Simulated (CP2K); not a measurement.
Crystal: HfGe.

```
Hf Ge
1.0
     3.21967    0.00000    0.00000
     0.00000    3.21967    0.00000
     0.00000    0.00000    4.10843
Hf Ge
1 1
Direct
  0.50000 0.50000 0.00000
  0.00000 0.00000 0.00000
```

The cell was built by a generator and needn't be a form met in nature.

Base run:

- Program: CP2K 2026.2
- Functional: vdW-DF-cx
- Potentials or basis: POTENTIAL_UZH Hf GTH-PBE-q12, Ge GTH-PBE-q4; TZVP-MOLOPT-PBE-GTH basis
- Density cutoff: 9184 eV
- k mesh: 8 × 8 × 7
- Occupations: fermi-dirac, width 0.05 eV
- Spin: no spin polarisation

Its results: band gap on the k mesh none (metal or under the smearing width); pressure 59.9 GPa.

Problem. After a change of settings the same cell gave: band gap on the k mesh none (metal or under the smearing width); pressure 62.6 GPa. Which change was it?
A. functional from vdW-DF-cx to PW91
B. functional from vdW-DF-cx to revPBE
C. functional from vdW-DF-cx to PBEsol
D. functional from vdW-DF-cx to PBE

Solution. B.

Caveats: the pressure on the cell as given is tens of GPa; the potentials were made for another functional, which shifts forces and pressure; spin-orbit coupling is left out, which moves the levels of the heavy elements; the basis of atomic orbitals isn't converged, which shifts pressures, moduli and gaps.

Run times: 7 timed runs behind this (inputs of 2 atoms) took 33 s to 1.7 min of wall time each (median 35 s), on one thread of Arm Neoverse V2. Of these: PBE band structure, 34 s; PW91 band structure, 34 s; revPBE band structure, 35 s; PBEsol band structure, 35 s; vdW-DF-cx band structure, 36 s. The times give a sense of scale, and aren't a controlled comparison. The hosts were shared, so the times are rough.
